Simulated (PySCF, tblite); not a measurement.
# C5H9ClO2: Lewis adducts

Aim: compute the Lewis adducts of C5H9ClO2 (`CC(C)(CCl)C(=O)O`).

Computed with tblite 0.8.0 and PySCF 2.14.0 and routines of our own; the level stands in each step. Atoms count from 0.

### Step 1. The starting structure

17 atoms, charge 0, multiplicity 1; geometry from: start built from the parent or by distance geometry.

### Step 2. Relaxing the molecule with GFN2-xTB

The job: settings as JSON, then the geometry in Å.

```
{"job": {"kind": "relax", "xc": "GFN2-xTB", "basis": "xTB"}, "charge": 0, "multiplicity": 1}
C     -0.247300    -1.512900     0.132600
C     -0.110700     0.026000     0.008200
C     -0.381100     0.480800    -1.397400
C     -0.996500     0.760900     1.034500
Cl    -2.744900     0.451500     0.842500
C      1.328600     0.375200     0.362500
O      1.714000     1.107900     1.267900
O      2.259500    -0.182400    -0.440400
H      0.427700    -2.039400    -0.541400
H     -0.050200    -1.858400     1.158200
H     -1.285600    -1.832200    -0.123400
H     -1.426900     0.231000    -1.709700
H     -0.284100     1.575900    -1.474700
H      0.286900     0.022200    -2.134800
H     -0.761800     0.452300     2.078800
H     -0.855200     1.833200     1.023000
H      3.113900     0.132500    -0.106300
```

On the command line:

```sh
OMP_NUM_THREADS=1 python redox_run.py task.json out
```

The driver reads the jobs from task.json and runs them one after another.

The log of the run:

```text
step      E/eV     max force
  0    -761.69049    1.773
  1    -761.76735    2.049
  2    -761.79630    0.643
  3    -761.80824    0.372
  4    -761.82659    0.274
  5    -761.83953    0.294
  6    -761.84548    0.184
  7    -761.84770    0.111
  8    -761.84934    0.152
  9    -761.85063    0.124
 10    -761.85150    0.079
 11    -761.85213    0.051
 12    -761.85269    0.081
 13    -761.85323    0.081
 14    -761.85377    0.063
 15    -761.85432    0.053
 16    -761.85488    0.057
 17    -761.85533    0.054
 18    -761.85559    0.033
 19    -761.85573    0.026
 20    -761.85585    0.033
 21    -761.85595    0.032
 22    -761.85602    0.018
 23    -761.85606    0.013
 24    -761.85609    0.016
 25    -761.85613    0.025
 26    -761.85619    0.026
 27    -761.85626    0.019
 28    -761.85632    0.018
 29    -761.85637    0.015
 30    -761.85641    0.018
 31    -761.85645    0.015
 32    -761.85648    0.014
 33    -761.85649    0.008
```

Along the way: (not every step is listed)

```csv
step,energy from step 0 (eV),largest force (eV/Å)
0,0.0000,1.7728
1,-0.0769,2.0492
2,-0.1058,0.6426
3,-0.1178,0.3716
4,-0.1361,0.2744
5,-0.1490,0.2943
6,-0.1550,0.1840
7,-0.1572,0.1112
8,-0.1589,0.1516
10,-0.1610,0.0789
12,-0.1622,0.0812
14,-0.1633,0.0630
16,-0.1644,0.0566
18,-0.1651,0.0334
20,-0.1654,0.0329
22,-0.1655,0.0176
24,-0.1656,0.0160
26,-0.1657,0.0262
28,-0.1658,0.0182
29,-0.1659,0.0147
30,-0.1659,0.0181
31,-0.1660,0.0152
32,-0.1660,0.0137
33,-0.1660,0.0083
```

Distances of close pairs at the start and the end, largest changes first:

```csv
bond,before (Å),after (Å),change (Å)
C2–H11,1.120,1.087,-0.033
C1–C2,1.502,1.532,+0.030
C0–H10,1.116,1.087,-0.029
C5–O6,1.227,1.202,-0.025
C3–H14,1.114,1.090,-0.024
C0–C1,1.550,1.532,-0.018
C5–O7,1.350,1.335,-0.015
C2–H12,1.102,1.088,-0.014
```

The next job starts from the end point, and lists it.

### Step 3. Harmonic vibrations with GFN2-xTB

The job: settings as JSON, then the geometry in Å.

```
{"job": {"kind": "ir", "xc": "GFN2-xTB", "basis": "xTB"}, "charge": 0, "multiplicity": 1}
C     -0.252550    -1.493486     0.147913
C     -0.097158     0.026995     0.040233
C     -0.390262     0.496945    -1.388416
C     -1.001066     0.741318     1.047155
Cl    -2.716393     0.392395     0.751035
C      1.342066     0.391498     0.382604
O      1.681245     1.113439     1.281911
O      2.220434    -0.187079    -0.439946
H      0.422579    -1.987361    -0.545269
H     -0.027567    -1.830409     1.157906
H     -1.274161    -1.774644    -0.093762
H     -1.414433     0.247096    -1.652273
H     -0.261664     1.574315    -1.469731
H      0.283809     0.008765    -2.086552
H     -0.778062     0.418038     2.063597
H     -0.875928     1.821664     0.979123
H      3.125114     0.064572    -0.195349
```

The log of the run:

```text
mode    cm-1     km/mol
  1      36.8      1.73
  2      83.6      1.67
  3     151.5      3.73
  4     182.0      0.04
  5     231.0      0.22
  6     239.4      1.31
  7     244.0      0.31
  8     326.1      9.58
  9     340.5      1.37
 10     359.1      1.63
 11     489.2      3.23
 12     588.2     25.99
 13     605.0    109.39
 14     732.0     96.78
 15     746.1      4.51
 16     765.3     33.48
 17     885.8      1.19
 18     903.7     24.34
 19     972.8      2.12
 20    1003.5      0.79
 21    1021.3      0.04
 22    1098.0      0.17
 23    1124.8    313.43
 24    1168.5     24.66
 25    1239.1     34.63
 26    1246.0      2.18
 27    1248.3      1.90
 28    1278.7     66.98
 29    1395.2     12.89
 30    1411.1      9.22
 31    1441.7      1.53
 32    1479.6      0.41
 33    1482.9      0.81
 34    1492.0     13.31
 35    1497.0     11.06
 36    1786.9    438.80
 37    2992.1      3.36
 38    2996.3      2.71
 39    3032.6     25.62
 40    3034.6     13.55
 41    3047.0      1.82
 42    3049.5     38.96
 43    3053.8      2.09
 44    3057.7     27.79
 45    3442.6     36.68
ZPE 352.917  H(298)-E 380.445  G(298)-E 262.937 kJ/mol  S 394.12 J/(mol K)
```

The strongest bands and the atoms that carry them (share of the mass-weighted mode):

```csv
cm⁻¹,km/mol,atoms
605,109.4,"H16 77 %, C5 11 %"
732,96.8,"C5 67 %, H16 11 %"
1125,313.4,"O7 38 %, H16 21 %, C5 18 %"
1239,34.6,"C5 27 %, H14 22 %, H15 22 %, H16 12 %"
1279,67.0,"C1 25 %, C5 19 %, H15 14 %, H14 13 %"
1787,438.8,"C5 62 %, O6 36 %"
3050,39.0,"H11 59 %, H10 31 %"
3443,36.7,H16 94 %
```

### Step 4. Geometry optimisation at PBE0-D3(BJ)/ma-def2-SVP

The job, as its differences from that of step 3:

```diff
@@ -1,2 +1,2 @@
-{"job": {"kind": "ir", "xc": "GFN2-xTB", "basis": "xTB"}, "charge": 0, "multiplicity": 1}
+{"job": {"xc": "PBE0", "basis": "ma-def2-SVP", "d3": "d3bj", "grid": 1, "kind": "geom"}, "charge": 0, "multiplicity": 1}
 C     -0.252550    -1.493486     0.147913
```

The log of the run:

```text
step   0  E = -805.71795415  max force = 0.008654
step   1  E = -805.71928801  max force = 0.001191
step   2  E = -805.71930782  max force = 0.000208
step   3  E = -805.71930665  max force = 0.000147
optimisation converged
```

It took 65 s on 1 thread of Arm Neoverse V1, shared host; peak memory 0.82 GiB.

Step by step:

```csv
step,energy from step 0 (eV),largest force component (eV/Å)
0,0.0000,0.4450
1,-0.0363,0.0612
2,-0.0368,0.0107
3,-0.0368,0.0076
```

Close pairs (by a distance rule), those that changed most:

```csv
bond,before (Å),after (Å),change (Å)
C3–Cl4,1.775,1.792,+0.017
C2–H12,1.088,1.101,+0.013
C0–H9,1.088,1.101,+0.013
C2–H11,1.087,1.099,+0.012
C0–H10,1.087,1.099,+0.012
C2–H13,1.086,1.098,+0.012
C0–H8,1.086,1.098,+0.012
C3–H14,1.090,1.097,+0.007
```

The final coordinates are the input of the step that follows.

```csv
at the end point,value
point group (found at 0.08 Å tolerance),Cs
"rotational constants (GHz, main isotopes)","3.106, 1.039, 0.940"
dipole moment (D),2.34
```

### Step 5. Single point (C5H9ClO2): wB97X-D3(BJ)/ma-def2-SVP

Geometry: PBE0-D3(BJ)/ma-def2-SVP.

The job: settings as JSON, then the geometry in Å.

```
{"job": {"kind": "sp", "xc": "wB97X", "basis": "ma-def2-SVP", "d3": "d3bj", "grid": 2}, "charge": 0, "multiplicity": 1}
C     -0.234526    -1.508894     0.138960
C     -0.100510     0.014995     0.031531
C     -0.409375     0.483370    -1.396126
C     -0.991397     0.724704     1.055227
Cl    -2.732992     0.385304     0.805378
C      1.329110     0.412538     0.376540
O      1.649877     1.149654     1.274713
O      2.229522    -0.148472    -0.440694
H      0.438230    -2.009471    -0.570368
H      0.004318    -1.862083     1.154113
H     -1.268382    -1.804324    -0.089325
H     -1.448296     0.230920    -1.651103
H     -0.289243     1.573359    -1.495006
H      0.258028    -0.006819    -2.117712
H     -0.750435     0.405813     2.076681
H     -0.869428     1.813149     0.997456
H      3.103959     0.156364    -0.155859
```

The log of the run:

```text
coarse grid: 14808 points
cycle   1  E = -806.0960167722  dE =  1.324e+00  |g| = 9.394e-01  |ddm| = 7.306e+00
cycle   2  E = -806.0374436574  dE =  5.857e-02  |g| = 1.175e+00  |ddm| = 3.887e+00
cycle   3  E = -806.2833460738  dE = -2.459e-01  |g| = 1.236e-01  |ddm| = 2.308e+00
cycle   4  E = -806.2857701882  dE = -2.424e-03  |g| = 6.544e-02  |ddm| = 2.728e-01
cycle   5  E = -806.2866099998  dE = -8.398e-04  |g| = 1.026e-02  |ddm| = 1.328e-01
cycle   6  E = -806.2866414422  dE = -3.144e-05  |g| = 3.585e-03  |ddm| = 5.129e-02
cycle   7  E = -806.2866456639  dE = -4.222e-06  |g| = 1.182e-03  |ddm| = 1.478e-02
final grid: 138552 points
cycle   8  E = -806.3934368415  dE = -3.095e-05  |g| = 6.595e-03  |ddm| = 1.066e-01
cycle   9  E = -806.3934360671  dE =  7.744e-07  |g| = 7.291e-03  |ddm| = 2.956e-02
cycle  10  E = -806.3934453260  dE = -9.259e-06  |g| = 7.348e-04  |ddm| = 1.015e-02
cycle  11  E = -806.3934454230  dE = -9.703e-08  |g| = 3.208e-04  |ddm| = 1.790e-03
cycle  12  E = -806.3934454434  dE = -2.042e-08  |g| = 9.071e-05  |ddm| = 9.338e-04
cycle  13  E = -806.3934454456  dE = -2.179e-09  |g| = 2.000e-05  |ddm| = 2.149e-04
converged SCF energy = -806.3934454456
```

Run time: 14 s. Hardware: 1 thread of Arm Neoverse V1, shared host; peak memory 0.96 GiB.

### Step 6. Optimising the geometry with GFN2-xTB

This step treats C₅H₁₀ClO₂−, `CC(C)(CCl)[C@H]([O-])O`.

The job: settings as JSON, then the geometry in Å.

```
{"job": {"kind": "relax", "xc": "GFN2-xTB", "basis": "xTB"}, "charge": -1, "multiplicity": 1}
C     -0.218300    -1.515000     0.133700
C     -0.111200     0.023600     0.008500
C     -0.391900     0.475800    -1.392900
C     -0.993900     0.739300     1.034600
Cl    -2.736200     0.381500     0.816700
C      1.318100     0.410800     0.367800
O      1.650300     1.155500     1.263700
O      2.241000    -0.139500    -0.435700
H      0.447200    -2.016300    -0.571600
H     -0.005000    -1.864800     1.159400
H     -1.275300    -1.808300    -0.096200
H     -1.456700     0.224200    -1.651200
H     -0.300400     1.575700    -1.478400
H      0.265400    -0.008700    -2.126600
H     -0.757900     0.422700     2.077200
H     -0.875800     1.815100     1.018500
H      3.105200     0.162500    -0.152900
H      1.502200    -0.329900     1.179200
```

The log of the run:

```text
step      E/eV     max force
  0    -776.68996   15.257
  1    -779.22303    5.700
  2    -779.91415    2.919
  3    -780.39364    1.372
  4    -780.46799    1.125
  5    -780.57321    0.527
  6    -780.58820    0.442
  7    -780.61188    0.449
  8    -780.62605    0.425
  9    -780.65132    0.354
 10    -780.66696    0.355
 11    -780.68085    0.289
 12    -780.69295    0.324
 13    -780.70808    0.453
 14    -780.72843    0.436
 15    -780.74769    0.395
 16    -780.75977    0.315
 17    -780.76805    0.239
 18    -780.77515    0.318
 19    -780.77868    0.330
 20    -780.78501    0.215
 21    -780.78952    0.271
 22    -780.79590    0.260
 23    -780.80324    0.279
 24    -780.81047    0.398
 25    -780.81768    0.317
 26    -780.82422    0.308
 27    -780.82838    0.193
 28    -780.83072    0.380
 29    -780.83418    0.172
 30    -780.83782    0.154
 31    -780.84204    0.210
 32    -780.84534    0.219
 33    -780.84747    0.107
 34    -780.84914    0.197
 35    -780.85075    0.124
 36    -780.85214    0.107
 37    -780.85381    0.075
 38    -780.85456    0.074
 39    -780.85572    0.078
 40    -780.85666    0.084
 41    -780.85755    0.076
 42    -780.85842    0.069
 43    -780.85923    0.077
 44    -780.86005    0.072
 45    -780.86100    0.079
 46    -780.86172    0.056
 47    -780.86204    0.034
 48    -780.86215    0.066
 49    -780.86224    0.027
 50    -780.86232    0.026
 51    -780.86241    0.025
 52    -780.86246    0.026
 53    -780.86257    0.027
 54    -780.86266    0.022
 55    -780.86274    0.021
 56    -780.86280    0.021
 57    -780.86288    0.020
 58    -780.86295    0.021
 59    -780.86300    0.018
 60    -780.86303    0.016
 61    -780.86305    0.012
 62    -780.86309    0.021
 63    -780.86314    0.023
 64    -780.86319    0.014
 65    -780.86323    0.016
 66    -780.86327    0.016
 67    -780.86331    0.020
 68    -780.86336    0.018
 69    -780.86339    0.011
 70    -780.86341    0.010
```

Step by step: (not every step is listed)

```csv
step,energy from step 0 (eV),largest force (eV/Å)
0,0.0000,15.2571
1,-2.5331,5.6997
2,-3.2242,2.9186
3,-3.7037,1.3718
4,-3.7780,1.1252
5,-3.8832,0.5269
6,-3.8982,0.4417
7,-3.9219,0.4494
8,-3.9361,0.4252
13,-4.0181,0.4531
18,-4.0852,0.3182
23,-4.1133,0.2789
28,-4.1408,0.3799
33,-4.1575,0.1066
38,-4.1646,0.0736
43,-4.1693,0.0774
48,-4.1722,0.0656
53,-4.1726,0.0270
58,-4.1730,0.0213
63,-4.1732,0.0227
65,-4.1733,0.0162
66,-4.1733,0.0162
67,-4.1733,0.0200
68,-4.1734,0.0184
69,-4.1734,0.0111
70,-4.1735,0.0095
```

Close pairs (by a distance rule), those that changed most:

```csv
bond,before (Å),after (Å),change (Å)
C5–O7,1.342,1.474,+0.132
C1–C5,1.524,1.622,+0.098
C5–O6,1.211,1.275,+0.064
C2–H11,1.124,1.092,-0.032
C0–H10,1.121,1.093,-0.028
C1–C3,1.531,1.504,-0.027
C0–C1,1.547,1.522,-0.026
C5–H17,1.114,1.139,+0.025
```

The end geometry stands in the next job.

### Step 7. Vibrational analysis with GFN2-xTB

The job: settings as JSON, then the geometry in Å.

```
{"job": {"kind": "ir", "xc": "GFN2-xTB", "basis": "xTB"}, "charge": -1, "multiplicity": 1}
C     -0.299506    -1.573934     0.107265
C     -0.101323    -0.065400     0.101400
C     -0.281696     0.519794    -1.294138
C     -1.004364     0.623348     1.087527
Cl    -2.752467     0.453405     0.725909
C      1.383988     0.331258     0.618506
O      1.585546     1.587523     0.704030
O      2.306172    -0.354317    -0.304190
H      0.462475    -2.037798    -0.514373
H     -0.197984    -1.964102     1.120187
H     -1.288148    -1.841623    -0.273071
H     -1.320582     0.459915    -1.625380
H      0.033969     1.562515    -1.268980
H      0.345521    -0.018173    -2.001897
H     -0.879399     0.217505     2.092217
H     -0.791818     1.692025     1.093443
H      2.692224     0.381567    -0.792059
H      1.514063    -0.269218     1.577441
```

The log of the run:

```text
mode    cm-1     km/mol
  1      71.8      0.96
  2     104.8      6.43
  3     142.9      7.70
  4     185.6      0.76
  5     199.6      0.74
  6     221.3      1.96
  7     250.3     25.71
  8     269.6     58.23
  9     290.4      7.35
 10     341.5      2.94
 11     385.8      1.93
 12     461.4     10.50
 13     512.0     16.07
 14     616.6      7.94
 15     681.3     79.36
 16     770.7    192.93
 17     822.0    340.49
 18     858.7     60.41
 19     887.3      0.85
 20     971.3      0.57
 21    1006.2     15.53
 22    1018.7      4.26
 23    1100.4      7.89
 24    1119.9     21.58
 25    1156.8      6.53
 26    1232.8    141.96
 27    1238.7     13.28
 28    1270.0     14.29
 29    1308.2     38.60
 30    1340.8     63.43
 31    1376.9    111.31
 32    1396.9     70.83
 33    1407.9    245.36
 34    1442.9      7.03
 35    1490.7      4.74
 36    1498.3      1.35
 37    1505.0      2.16
 38    1513.8      3.51
 39    2364.3    454.63
 40    2954.7     30.17
 41    2962.0    130.78
 42    2976.0     22.16
 43    2995.9     38.83
 44    2997.8     23.90
 45    3007.1     21.58
 46    3023.0     34.94
 47    3036.2     42.80
 48    3556.7      6.80
ZPE 372.894  H(298)-E 401.784  G(298)-E 282.034 kJ/mol  S 401.64 J/(mol K)
```

The strongest bands and the atoms that carry them (share of the mass-weighted mode):

```csv
cm⁻¹,km/mol,atoms
681,79.4,"C3 63 %, Cl4 11 %"
771,192.9,"C5 59 %, C2 11 %"
822,340.5,"C5 45 %, O7 17 %"
1233,142.0,"H14 56 %, H15 20 %"
1377,111.3,"H12 19 %, H11 18 %, H13 14 %, C2 12 %"
1408,245.4,"C5 26 %, H17 11 %"
2364,454.6,H17 95 %
2962,130.8,"H11 81 %, H10 11 %"
```

### Step 8. Optimising the geometry at PBE0-D3(BJ)/ma-def2-SVP

This step treats C5H10ClO2−, `CC(C)(CCl)[C@H]([O-])O`.

The job, as its differences from that of step 7:

```diff
@@ -1,2 +1,2 @@
-{"job": {"kind": "ir", "xc": "GFN2-xTB", "basis": "xTB"}, "charge": -1, "multiplicity": 1}
+{"job": {"xc": "PBE0", "basis": "ma-def2-SVP", "d3": "d3bj", "grid": 1, "kind": "geom"}, "charge": -1, "multiplicity": 1}
 C     -0.299506    -1.573934     0.107265
```

The log of the run:

```text
step   0  E = -806.32672347  max force = 0.019265
step   1  E = -806.32926691  max force = 0.003302
step   2  E = -806.32934417  max force = 0.000676
step   3  E = -806.32934551  max force = 0.000153
optimisation converged
```

It took 73 s on 1 thread of Arm Neoverse V1, shared host; peak memory 0.86 GiB.

Step by step:

```csv
step,energy from step 0 (eV),largest force component (eV/Å)
0,0.0000,0.9906
1,-0.0692,0.1698
2,-0.0713,0.0348
3,-0.0713,0.0079
```

Distances of close pairs at the start and the end, largest changes first:

```csv
bond,before (Å),after (Å),change (Å)
C3–Cl4,1.793,1.834,+0.041
C1–C5,1.622,1.596,-0.026
C5–O6,1.275,1.299,+0.024
C0–H9,1.090,1.104,+0.014
C0–H8,1.087,1.100,+0.013
C2–H13,1.088,1.101,+0.013
C2–H12,1.090,1.102,+0.012
C2–H11,1.092,1.103,+0.011
```

The final coordinates are the input of the step that follows.

```csv
at the end point,value
point group (found at 0.08 Å tolerance),C1
"rotational constants (GHz, main isotopes)","3.044, 0.998, 0.908"
```

### Step 9. Single point (C₅H₁₀ClO₂−): wB97X-D3(BJ)/ma-def2-SVP

Geometry: PBE0-D3(BJ)/ma-def2-SVP.

The job: settings as JSON, then the geometry in Å.

```
{"job": {"kind": "sp", "xc": "wB97X", "basis": "ma-def2-SVP", "d3": "d3bj", "grid": 2}, "charge": -1, "multiplicity": 1}
C     -0.322936    -1.570877     0.068850
C     -0.108973    -0.064296     0.072379
C     -0.244442     0.520817    -1.325787
C     -1.033013     0.636649     1.044807
Cl    -2.821221     0.391565     0.720332
C      1.333934     0.293432     0.653993
O      1.566576     1.566803     0.765672
O      2.306603    -0.371778    -0.226868
H      0.428742    -2.046470    -0.578810
H     -0.201756    -1.986915     1.084394
H     -1.330482    -1.840425    -0.291063
H     -1.278070     0.439653    -1.702703
H      0.054441     1.580984    -1.301601
H      0.428703    -0.008163    -2.017422
H     -0.884349     0.270661     2.070821
H     -0.858880     1.718618     1.018146
H      2.812394     0.405192    -0.497890
H      1.406358    -0.304373     1.619185
```

The log of the run:

```text
coarse grid: 15432 points
cycle   1  E = -806.6723002037  dE =  1.006e+00  |g| = 1.034e+00  |ddm| = 6.505e+00
cycle   2  E = -806.5955493956  dE =  7.675e-02  |g| = 1.275e+00  |ddm| = 2.394e+01
cycle   3  E = -806.8998211312  dE = -3.043e-01  |g| = 1.225e-01  |ddm| = 1.964e+01
cycle   4  E = -806.9021433770  dE = -2.322e-03  |g| = 6.596e-02  |ddm| = 3.726e-01
cycle   5  E = -806.9030063997  dE = -8.630e-04  |g| = 1.227e-02  |ddm| = 5.008e-01
cycle   6  E = -806.9030430256  dE = -3.663e-05  |g| = 3.482e-03  |ddm| = 9.826e-02
cycle   7  E = -806.9030470787  dE = -4.053e-06  |g| = 9.222e-04  |ddm| = 4.222e-02
final grid: 143928 points
cycle   8  E = -807.0106987476  dE = -3.658e-05  |g| = 6.838e-03  |ddm| = 9.635e-02
cycle   9  E = -807.0106984189  dE =  3.288e-07  |g| = 7.393e-03  |ddm| = 3.511e-02
cycle  10  E = -807.0107082352  dE = -9.816e-06  |g| = 4.928e-04  |ddm| = 2.623e-02
cycle  11  E = -807.0107082913  dE = -5.614e-08  |g| = 2.903e-04  |ddm| = 3.423e-03
cycle  12  E = -807.0107083116  dE = -2.023e-08  |g| = 1.078e-04  |ddm| = 3.184e-03
cycle  13  E = -807.0107083144  dE = -2.844e-09  |g| = 2.055e-05  |ddm| = 5.605e-04
converged SCF energy = -807.0107083144
```

Run time: 16 s. Hardware: 1 thread of Arm Neoverse V1, shared host; peak memory 0.97 GiB.

### Step 10. Single point (C5H10ClO2−): wB97X-D3(BJ)/ma-def2-SVP in dichloromethane

Geometry: PBE0-D3(BJ)/ma-def2-SVP.

The job, as its differences from that of step 9:

```diff
@@ -1,2 +1,2 @@
-{"job": {"kind": "sp", "xc": "wB97X", "basis": "ma-def2-SVP", "d3": "d3bj", "grid": 2}, "charge": -1, "multiplicity": 1}
+{"job": {"kind": "sp", "xc": "wB97X", "basis": "ma-def2-SVP", "d3": "d3bj", "grid": 2, "solvent": "dichloromethane"}, "charge": -1, "multiplicity": 1}
 C     -0.322936    -1.570877     0.068850
```

The log of the run:

```text
final grid: 143928 points
cycle   1  E = -807.0920365831  dE = -2.189e-03  |g| = 3.154e-02  |ddm| = 1.750e+00
cycle   2  E = -807.0922069830  dE = -1.704e-04  |g| = 3.029e-02  |ddm| = 2.554e-01
cycle   3  E = -807.0923873464  dE = -1.804e-04  |g| = 5.357e-03  |ddm| = 1.342e-01
cycle   4  E = -807.0924027945  dE = -1.545e-05  |g| = 3.001e-03  |ddm| = 8.548e-02
cycle   5  E = -807.0924059649  dE = -3.170e-06  |g| = 5.747e-04  |ddm| = 3.148e-02
cycle   6  E = -807.0924061567  dE = -1.918e-07  |g| = 2.541e-04  |ddm| = 1.005e-02
cycle   7  E = -807.0924061892  dE = -3.248e-08  |g| = 1.008e-04  |ddm| = 3.664e-03
cycle   8  E = -807.0924061965  dE = -7.304e-09  |g| = 2.380e-05  |ddm| = 2.453e-03
converged SCF energy = -807.0924061965
```

Run time: 15 s. Hardware: 1 thread of Arm Neoverse V1, shared host; peak memory 1.2 GiB.

### Step 11. Single point (C₅H₉ClO₂): wB97X-D3(BJ)/ma-def2-SVP in dichloromethane

Geometry: PBE0-D3(BJ)/ma-def2-SVP.

The job: settings as JSON, then the geometry in Å.

```
{"job": {"kind": "sp", "xc": "wB97X", "basis": "ma-def2-SVP", "d3": "d3bj", "grid": 2, "solvent": "dichloromethane"}, "charge": 0, "multiplicity": 1}
C     -0.234526    -1.508894     0.138960
C     -0.100510     0.014995     0.031531
C     -0.409375     0.483370    -1.396126
C     -0.991397     0.724704     1.055227
Cl    -2.732992     0.385304     0.805378
C      1.329110     0.412538     0.376540
O      1.649877     1.149654     1.274713
O      2.229522    -0.148472    -0.440694
H      0.438230    -2.009471    -0.570368
H      0.004318    -1.862083     1.154113
H     -1.268382    -1.804324    -0.089325
H     -1.448296     0.230920    -1.651103
H     -0.289243     1.573359    -1.495006
H      0.258028    -0.006819    -2.117712
H     -0.750435     0.405813     2.076681
H     -0.869428     1.813149     0.997456
H      3.103959     0.156364    -0.155859
```

The log of the run:

```text
final grid: 138552 points
cycle   1  E = -806.4037242549  dE = -7.062e-04  |g| = 2.357e-02  |ddm| = 4.350e-01
cycle   2  E = -806.4037438306  dE = -1.958e-05  |g| = 2.554e-02  |ddm| = 1.302e-01
cycle   3  E = -806.4038643200  dE = -1.205e-04  |g| = 3.668e-03  |ddm| = 3.741e-02
cycle   4  E = -806.4038694015  dE = -5.081e-06  |g| = 1.556e-03  |ddm| = 2.093e-02
cycle   5  E = -806.4038701741  dE = -7.726e-07  |g| = 4.684e-04  |ddm| = 6.557e-03
cycle   6  E = -806.4038702408  dE = -6.674e-08  |g| = 1.076e-04  |ddm| = 1.475e-03
cycle   7  E = -806.4038702468  dE = -6.021e-09  |g| = 5.041e-05  |ddm| = 7.526e-04
converged SCF energy = -806.4038702468
```

It took 13 s on 1 thread of Arm Neoverse V1, shared host; peak memory 1.1 GiB.

(Continued in part 2 of 2.)
